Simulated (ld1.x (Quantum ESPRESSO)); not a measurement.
# Pseudopotential generation for thallium: TM, LDA (PW92), part 2 of 2

Do these settings give a usable potential? It is generated, then checked for transferability, scattering, ghosts and hardness.

ld1.x (Quantum ESPRESSO) 7.5; LDA (PW92), scalar-relativistic. The steps go on from the part before.

## (3) Configuration tests

The input, Tl.test.in:

```
 &input
   title='Tl', zed=81., rel=1, dft='PW', iswitch=2,
   config='[Xe] 4f14 5d10 6s2 6p1 6d-2'
 /
 &test
   file_pseudo='Tl.UPF', nconf=10,
   configts(1)='6s2 6p1',
   configts(2)='6s2 6p0',
   configts(3)='6s1 6p0',
   configts(4)='6s2 6p0.5',
   configts(5)='6s2 6p1.3',
   configts(6)='6s1 6p1',
   configts(7)='6s1 6p2',
   configts(8)='6s0 6p3',
   configts(9)='6s2 6p1', lsdts(9)=1,
   configts(10)='6s1 6p0', lsdts(10)=1
 /
```

On the command line:

```console
$ ld1.x < Tl.test.in > Tl.test.out
```

Tl.test.out, the pseudopotential blocks:

```text
     ---------------------- Testing the pseudopotential ----------------------

     Tl
     scalar relativistic calculation

     atomic number is 81.00   valence charge is  3.00
     dft =PW   lsd =0 sic =0 latt =0  beta=0.20 tr2=1.0E-14
     mesh =1281 r(mesh) = 100.03807 xmin = -7.00 dx = 0.01250

     n l     nl             e AE (Ry)        e PS (Ry)    De AE-PS (Ry)
     1 0     6S   1( 2.00)       -0.72246       -0.72247        0.00000
     2 1     6P   1( 1.00)       -0.18932       -0.18932        0.00000

     eps = 1.6E-15  iter = 19

     Etot =  -40469.940093 Ry,  -20234.970047 Ha, -550621.585612 eV
     Etotps =   -24.494618 Ry,     -12.247309 Ha,    -333.266260 eV

     Ekin =       1.361440 Ry,       0.680720 Ha,      18.523334 eV
     Encl =      -5.882325 Ry,      -2.941163 Ha,     -80.033111 eV
     Ehrt =       2.829490 Ry,       1.414745 Ha,      38.497173 eV
     Ecxc =     -22.237458 Ry,     -11.118729 Ha,    -302.556034 eV
     (Ecc =     -20.190056 Ry,     -10.095028 Ha,    -274.699709 eV)
     Epseu=      -0.565765 Ry,      -0.282882 Ha,      -7.697623 eV

     ---------------------- End of pseudopotential test ----------------------

     ---------------------- Testing the pseudopotential ----------------------

     Tl
     scalar relativistic calculation

     atomic number is 81.00   valence charge is  3.00
     dft =PW   lsd =0 sic =0 latt =0  beta=0.20 tr2=1.0E-14
     mesh =1281 r(mesh) = 100.03807 xmin = -7.00 dx = 0.01250

     n l     nl             e AE (Ry)        e PS (Ry)    De AE-PS (Ry)
     1 0     6S   1( 2.00)       -1.22645       -1.23595        0.00950  !
     2 1     6P   1( 0.00)       -0.62020       -0.62607        0.00587  !

     eps = 2.1E-15  iter =  5

     Etot =  -40469.542945 Ry,  -20234.771473 Ha, -550616.182140 eV
     Etotps =   -24.095230 Ry,     -12.047615 Ha,    -327.832308 eV
     dEtot_ae =       0.397148 Ry
     dEtot_ps =       0.399388 Ry,   Delta E=      -0.002240 Ry

     Ekin =       1.037463 Ry,       0.518731 Ha,      14.115398 eV
     Encl =      -4.197434 Ry,      -2.098717 Ha,     -57.108994 eV
     Ehrt =       1.516213 Ry,       0.758106 Ha,      20.629128 eV
     Ecxc =     -21.845052 Ry,     -10.922526 Ha,    -297.217074 eV
     (Ecc =     -20.190056 Ry,     -10.095028 Ha,    -274.699709 eV)
     Epseu=      -0.606420 Ry,      -0.303210 Ha,      -8.250767 eV

     ---------------------- End of pseudopotential test ----------------------

     ---------------------- Testing the pseudopotential ----------------------

     Tl
     scalar relativistic calculation

     atomic number is 81.00   valence charge is  3.00
     dft =PW   lsd =0 sic =0 latt =0  beta=0.20 tr2=1.0E-14
     mesh =1281 r(mesh) = 100.03807 xmin = -7.00 dx = 0.01250

     n l     nl             e AE (Ry)        e PS (Ry)    De AE-PS (Ry)
     1 0     6S   1( 1.00)       -1.89772       -1.94288        0.04516  !
     2 1     6P   1( 0.00)       -1.19909       -1.23050        0.03141  !

     eps = 1.8E-16  iter =  5

     Etot =  -40467.985156 Ry,  -20233.992578 Ha, -550594.987343 eV
     Etotps =   -22.511049 Ry,     -11.255524 Ha,    -306.278421 eV
     dEtot_ae =       1.954937 Ry
     dEtot_ps =       1.983570 Ry,   Delta E=      -0.028633 Ry

     Ekin =       0.586374 Ry,       0.293187 Ha,       7.978029 eV
     Encl =      -2.104416 Ry,      -1.052208 Ha,     -28.632036 eV
     Ehrt =       0.400993 Ry,       0.200497 Ha,       5.455794 eV
     Ecxc =     -21.062525 Ry,     -10.531263 Ha,    -286.570252 eV
     (Ecc =     -20.190056 Ry,     -10.095028 Ha,    -274.699709 eV)
     Epseu=      -0.331476 Ry,      -0.165738 Ha,      -4.509956 eV

     ---------------------- End of pseudopotential test ----------------------

     ---------------------- Testing the pseudopotential ----------------------

     Tl
     scalar relativistic calculation

     atomic number is 81.00   valence charge is  3.00
     dft =PW   lsd =0 sic =0 latt =0  beta=0.20 tr2=1.0E-14
     mesh =1281 r(mesh) = 100.03807 xmin = -7.00 dx = 0.01250

     n l     nl             e AE (Ry)        e PS (Ry)    De AE-PS (Ry)
     1 0     6S   1( 2.00)       -0.96145       -0.96462        0.00318
     2 1     6P   1( 0.50)       -0.39363       -0.39525        0.00162

     eps = 4.1E-15  iter =  5

     Etot =  -40469.795582 Ry,  -20234.897791 Ha, -550619.619438 eV
     Etotps =   -24.349713 Ry,     -12.174856 Ha,    -331.294717 eV
     dEtot_ae =       0.144511 Ry
     dEtot_ps =       0.144906 Ry,   Delta E=      -0.000395 Ry

     Ekin =       1.231130 Ry,       0.615565 Ha,      16.750371 eV
     Encl =      -5.091858 Ry,      -2.545929 Ha,     -69.278260 eV
     Ehrt =       2.153381 Ry,       1.076690 Ha,      29.298237 eV
     Ecxc =     -22.058458 Ry,     -11.029229 Ha,    -300.120610 eV
     (Ecc =     -20.190056 Ry,     -10.095028 Ha,    -274.699709 eV)
     Epseu=      -0.583907 Ry,      -0.291953 Ha,      -7.944456 eV

     ---------------------- End of pseudopotential test ----------------------

     ---------------------- Testing the pseudopotential ----------------------

     Tl
     scalar relativistic calculation

     atomic number is 81.00   valence charge is  3.00
     dft =PW   lsd =0 sic =0 latt =0  beta=0.20 tr2=1.0E-14
     mesh =1281 r(mesh) = 100.03807 xmin = -7.00 dx = 0.01250

     n l     nl             e AE (Ry)        e PS (Ry)    De AE-PS (Ry)
     1 0     6S   1( 2.00)       -0.59747       -0.59676       -0.00071
     2 1     6P   1( 1.30)       -0.08274       -0.08255       -0.00019

     eps = 6.4E-15  iter = 10

     Etot =  -40469.980508 Ry,  -20234.990254 Ha, -550622.135481 eV
     Etotps =   -24.535016 Ry,     -12.267508 Ha,    -333.815904 eV
     dEtot_ae =      -0.040415 Ry
     dEtot_ps =      -0.040398 Ry,   Delta E=      -0.000017 Ry

     Ekin =       1.407874 Ry,       0.703937 Ha,      19.155103 eV
     Encl =      -6.286352 Ry,      -3.143176 Ha,     -85.530176 eV
     Ehrt =       3.224585 Ry,       1.612293 Ha,      43.872715 eV
     Ecxc =     -22.323218 Ry,     -11.161609 Ha,    -303.722852 eV
     (Ecc =     -20.190056 Ry,     -10.095028 Ha,    -274.699709 eV)
     Epseu=      -0.557906 Ry,      -0.278953 Ha,      -7.590692 eV

     ---------------------- End of pseudopotential test ----------------------

     ---------------------- Testing the pseudopotential ----------------------

     Tl
     scalar relativistic calculation

     atomic number is 81.00   valence charge is  3.00
     dft =PW   lsd =0 sic =0 latt =0  beta=0.20 tr2=1.0E-14
     mesh =1281 r(mesh) = 100.03807 xmin = -7.00 dx = 0.01250

     n l     nl             e AE (Ry)        e PS (Ry)    De AE-PS (Ry)
     1 0     6S   1( 1.00)       -1.31909       -1.33910        0.02000  !
     2 1     6P   1( 1.00)       -0.69221       -0.70251        0.01030  !

     eps = 4.0E-16  iter =  8

     Etot =  -40468.927030 Ry,  -20234.463515 Ha, -550607.802190 eV
     Etotps =   -23.472481 Ry,     -11.736241 Ha,    -319.359376 eV
     dEtot_ae =       1.013063 Ry
     dEtot_ps =       1.022137 Ry,   Delta E=      -0.009074 Ry

     Ekin =       1.127300 Ry,       0.563650 Ha,      15.337703 eV
     Encl =      -4.034303 Ry,      -2.017152 Ha,     -54.889490 eV
     Ehrt =       1.325955 Ry,       0.662977 Ha,      18.040533 eV
     Ecxc =     -21.580539 Ry,     -10.790269 Ha,    -293.618189 eV
     (Ecc =     -20.190056 Ry,     -10.095028 Ha,    -274.699709 eV)
     Epseu=      -0.310894 Ry,      -0.155447 Ha,      -4.229932 eV

     ---------------------- End of pseudopotential test ----------------------

     ---------------------- Testing the pseudopotential ----------------------

     Tl
     scalar relativistic calculation

     atomic number is 81.00   valence charge is  3.00
     dft =PW   lsd =0 sic =0 latt =0  beta=0.20 tr2=1.0E-14
     mesh =1281 r(mesh) = 100.03807 xmin = -7.00 dx = 0.01250

     n l     nl             e AE (Ry)        e PS (Ry)    De AE-PS (Ry)
     1 0     6S   1( 1.00)       -0.81474       -0.82325        0.00850  !
     2 1     6P   1( 2.00)       -0.24803       -0.25034        0.00230

     eps = 6.1E-15  iter =  7

     Etot =  -40469.389941 Ry,  -20234.694970 Ha, -550614.100407 eV
     Etotps =   -23.941198 Ry,     -11.970599 Ha,    -325.736597 eV
     dEtot_ae =       0.550152 Ry
     dEtot_ps =       0.553420 Ry,   Delta E=      -0.003268 Ry

     Ekin =       1.439783 Ry,       0.719892 Ha,      19.589246 eV
     Encl =      -5.685829 Ry,      -2.842915 Ha,     -77.359646 eV
     Ehrt =       2.591499 Ry,       1.295749 Ha,      35.259136 eV
     Ecxc =     -21.992135 Ry,     -10.996067 Ha,    -299.218238 eV
     (Ecc =     -20.190056 Ry,     -10.095028 Ha,    -274.699709 eV)
     Epseu=      -0.294516 Ry,      -0.147258 Ha,      -4.007096 eV

     ---------------------- End of pseudopotential test ----------------------

     ---------------------- Testing the pseudopotential ----------------------

     Tl
     scalar relativistic calculation

     atomic number is 81.00   valence charge is  3.00
     dft =PW   lsd =0 sic =0 latt =0  beta=0.20 tr2=1.0E-14
     mesh =1281 r(mesh) = 100.03807 xmin = -7.00 dx = 0.01250

     n l     nl             e AE (Ry)        e PS (Ry)    De AE-PS (Ry)
     1 0     6S   1( 0.00)       -0.89481       -0.91151        0.01670  !
     2 1     6P   1( 3.00)       -0.29829       -0.30295        0.00466

     eps = 9.1E-16  iter =  8

     Etot =  -40468.808156 Ry,  -20234.404078 Ha, -550606.184821 eV
     Etotps =   -23.350172 Ry,     -11.675086 Ha,    -317.695276 eV
     dEtot_ae =       1.131937 Ry
     dEtot_ps =       1.144446 Ry,   Delta E=      -0.012509 Ry

     Ekin =       1.557022 Ry,       0.778511 Ha,      21.184357 eV
     Encl =      -5.568705 Ry,      -2.784352 Ha,     -75.766088 eV
     Ehrt =       2.429457 Ry,       1.214729 Ha,      33.054450 eV
     Ecxc =     -21.767946 Ry,     -10.883973 Ha,    -296.167996 eV
     (Ecc =     -20.190056 Ry,     -10.095028 Ha,    -274.699709 eV)

     ---------------------- End of pseudopotential test ----------------------

     ---------------------- Testing the pseudopotential ----------------------

     Tl
     scalar relativistic calculation

     atomic number is 81.00   valence charge is  3.00
     dft =PW   lsd =1 sic =0 latt =0  beta=0.20 tr2=1.0E-14
     mesh =1281 r(mesh) = 100.03807 xmin = -7.00 dx = 0.01250

     n l     nl             e AE (Ry)        e PS (Ry)    De AE-PS (Ry)
     1 0     6S   1( 1.00)       -0.73366       -0.73361       -0.00004
     2 1     6P   1( 1.00)       -0.20374       -0.20359       -0.00015
     1 0     6S   2( 1.00)       -0.70443       -0.70483        0.00040
     2 1     6P   2( 0.00)       -0.16723       -0.16764        0.00041

     eps = 4.7E-16  iter =  6

     Etot =  -40469.949121 Ry,  -20234.974560 Ha, -550621.708443 eV
     Etotps =   -24.503510 Ry,     -12.251755 Ha,    -333.387243 eV
     dEtot_ae =      -0.009028 Ry
     dEtot_ps =      -0.008892 Ry,   Delta E=      -0.000136 Ry

     Ekin =       1.366435 Ry,       0.683217 Ha,      18.591289 eV
     Encl =      -5.890479 Ry,      -2.945240 Ha,     -80.144050 eV
     Ehrt =       2.836411 Ry,       1.418206 Ha,      38.591340 eV
     Ecxc =     -22.249768 Ry,     -11.124884 Ha,    -302.723517 eV
     (Ecc =     -20.190056 Ry,     -10.095028 Ha,    -274.699709 eV)
     Epseu=      -0.566109 Ry,      -0.283054 Ha,      -7.702304 eV

     ---------------------- End of pseudopotential test ----------------------

     ---------------------- Testing the pseudopotential ----------------------

     Tl
     scalar relativistic calculation

     atomic number is 81.00   valence charge is  3.00
     dft =PW   lsd =1 sic =0 latt =0  beta=0.20 tr2=1.0E-14
     mesh =1281 r(mesh) = 100.03807 xmin = -7.00 dx = 0.01250

     n l     nl             e AE (Ry)        e PS (Ry)    De AE-PS (Ry)
     1 0     6S   1( 1.00)       -1.92405       -1.96825        0.04420  !
     2 1     6P   1( 0.00)       -1.22334       -1.25358        0.03024  !
     1 0     6S   2( 0.00)       -1.86527       -1.91344        0.04817  !
     2 1     6P   2( 0.00)       -1.16799       -1.20271        0.03472  !

     eps = 7.6E-17  iter =  5

     Etot =  -40467.999724 Ry,  -20233.999862 Ha, -550595.185540 eV
     Etotps =   -22.524673 Ry,     -11.262337 Ha,    -306.463793 eV
     dEtot_ae =       1.940370 Ry
     dEtot_ps =       1.969945 Ry,   Delta E=      -0.029575 Ry

     Ekin =       0.590026 Ry,       0.295013 Ha,       8.027709 eV
     Encl =      -2.107278 Ry,      -1.053639 Ha,     -28.670984 eV
     Ehrt =       0.401186 Ry,       0.200593 Ha,       5.458412 eV
     Ecxc =     -21.075766 Ry,     -10.537883 Ha,    -286.750408 eV
     (Ecc =     -20.190056 Ry,     -10.095028 Ha,    -274.699709 eV)
     Epseu=      -0.332840 Ry,      -0.166420 Ha,      -4.528522 eV

     ---------------------- End of pseudopotential test ----------------------
```

The tests as a table, with energies relative to 6s2 6p1. Spin-polarised rows fill open shells by Hund's rule and count from the unpolarised reference.

| valence configuration | charge | ΔE all-electron (eV) | error AE − PS (meV) |
| --- | --- | --- | --- |
| 6s2 6p0 | +1 | 5.403 | -30 |
| 6s1 6p0 | +2 | 26.598 | -390 |
| 6s2 6p0.5 | +0.5 | 1.966 | -5.4 |
| 6s2 6p1.3 | -0.3 | -0.550 | -0.2 |
| 6s1 6p1 | +1 | 13.783 | -123 |
| 6s1 6p2 | 0 | 7.485 | -44 |
| 6s0 6p3 | 0 | 15.401 | -170 |
| 6s2 6p1 (spin-polarised) | 0 | -0.123 | -1.9 |
| 6s1 6p0 (spin-polarised) | +2 | 26.400 | -402 |

## (4) Scattering by logarithmic derivatives

Taken from the files of the generation run. The phase is arctan(r·u′/u) with u = r·R, unwrapped, with energies in Ry. A pole is an energy at which the radial function vanishes at the test radius. The pseudo phase is shifted by a multiple of π to meet the all-electron one at the reference energy. Levels narrower than the energy grid can be missing from the poles. The last column is the largest difference on the grid between −1 and +1 Ry.

| channel | radius (bohr) | reference (Ry) | poles AE | poles PS | window around the reference with phases within 0.05 rad (Ry) | largest difference near zero (rad) |
| --- | --- | --- | --- | --- | --- | --- |
| s | 3.20 | -0.72 | -0.16 | -0.17, 3.18 | below 1.1 | 0.027 |
| p | 3.20 | -0.19 | 1.04 | 1.00 | below 2.1 | 0.007 |
| d | 3.20 | -0.20 | -1.09, 3.03 | -1.65, 2.26 | -0.9 to 0.4 | 0.428 |

Phases (rad) along the scan:

```tsv
E (Ry)	d AE	d PS	s AE	s PS
-3.00	1.388	1.380	1.359	1.358
-2.52	1.370	1.351	1.327	1.327
-2.04	1.343	1.253	1.275	1.274
-1.56	1.282	-1.654	1.158	1.157
-1.08	-1.601	-1.773	0.604	0.600
-0.60	-1.830	-1.838	-1.281	-1.281
-0.12	-1.933	-1.934	-1.583	-1.586
0.36	-2.128	-2.162	-1.696	-1.706
0.84	-2.763	-3.191	-1.793	-1.820
1.32	-4.022	-4.351	-1.934	-2.044
1.80	-4.449	-4.608	-2.284	-3.123
2.28	-4.599	-4.716	-3.473	-4.359
2.76	-4.680	-4.789	-4.266	-4.607
3.24	-4.736	-4.858	-4.487	-4.726
3.72	-4.786	-4.948	-4.584	-4.840
4.20	-4.841	-5.113	-4.641	-5.089
4.68	-4.920	-5.598	-4.680	-6.743
```

## (5) Cutoff and ghost test in a Bessel basis

This step uses the generator's waves and projectors in a separate script. Basis: spherical Bessel functions vanishing at 20 bohr, q² up to the cutoff; potential fixed at the reference.

All-electron valence levels (Ry): 6s -0.7225, 6p -0.1893. The lowest levels of each channel (Ry) by cutoff; the last column sums, over occupied levels, occupation times the distance from the level at 400 Ry. A positive value at high cutoff is not a bound level.

```tsv
cutoff (Ry)	s #1	d #1	p #1	f #1	Σ f·Δε (mRy)
8	-0.7087	0.0412	-0.1879	0.1005	28.9
12	-0.7133	0.0406	-0.1891	0.1005	18.5
18	-0.7178	0.0391	-0.1892	0.1005	9.5
30	-0.7219	-0.0018	-0.1893	0.1005	1.1
40	-0.7221	-1.0945	-0.1893	0.1005	0.6
50	-0.7224	-1.6169	-0.1893	0.1005	0.1
400	-0.7225	-1.7269	-0.1893	0.1005	0.0
```

The sum stays within 10 mRy from 18 Ry and within 1 mRy from 40 Ry. The sum leaves out empty levels, which can need more. Ghost test: ghost state, bound below the all-electron valence or empty levels of the same l: d at -23.5 eV.

## (6) What came out

This closing draws on all 2 parts.

| quantity | value |
| --- | --- |
| cutoffs for 10 and 1 mRy, occupied levels | 18 Ry and 40 Ry |
| bound ghosts | d at -23.50 eV |
| largest test error (AE − PS), unpolarised tests | -390 meV, for 6s1 6p0 |
| largest phase difference near zero energy, channels read | 0.428 rad |

**Reading.** It has a bound ghost (d), a state that the atom doesn't have, and that rules the file out. By total energies transferability is poor: the largest error is 390 meV on 26.6 eV, for 6s1 6p0. The potential is soft on the atom at that tolerance: the looser tolerance needs 18 Ry. The slowest occupied level is 6s: taken alone it needs 30 Ry to come within 1 mRy, against 10 Ry for 6p. Near zero energy the largest phase difference among the channels read is 0.43 rad, in the d channel. All of this concerns the isolated atom, not yet a solid.

The run behind this took 2.1 s (wall time) on one thread of Arm Neoverse V1. The machine was shared, so the time is rough.
